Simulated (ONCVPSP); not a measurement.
# Th, ONCV: a sweep of the scale of all qcut, part 2 of 4

Aim: generate and test one potential in full, then change the scale of all qcut and see what happens to hardness, ghosts and transferability.

ONCVPSP 4.0.1; first potential PW91, fully relativistic. Step numbers count through all parts.

## Step 5: Convergence and ghost test

From the same output: the cutoffs (Ha) at which the residual kinetic energy of the hardest occupied pseudo-wave falls to 1 and 0.1 mHa per electron are 11 Ha and 13 Ha.

The program's own ghost test: GHOST(-) flagged for d3/2 at -165.5 eV; GHOST(+) flagged for s at 46.9 eV, d5/2 at 205.2 eV.

Cutoff (Ha) at which the first wave of each channel reaches a given error (Ha per electron):

| error | s | p | d | f |
| --- | --- | --- | --- | --- |
| 1.0e-02 | 2.1 | 7.9 | 2.6 | 16.1 |
| 3.2e-03 | 2.5 | 9.6 | 3.2 | 25.6 |
| 1.0e-03 | 2.9 | 10.9 | 3.5 | 28.4 |
| 3.2e-04 | 4.1 | 12.2 | 3.9 | 30.6 |
| 1.0e-04 | 5.3 | 13.2 | 4.3 | 36.6 |
| 3.2e-05 | 6.1 | 14.1 | 4.9 | 44.2 |
| 1.0e-05 | 7.0 | 15.2 | 6.1 | 55.8 |

[end of part 2 of 4]

Timing: 10 timed runs behind this (6 unconverged or failed) lasted 0.6 to 7.7 s of wall time each (median 2.5 s), on one thread (processor not recorded).
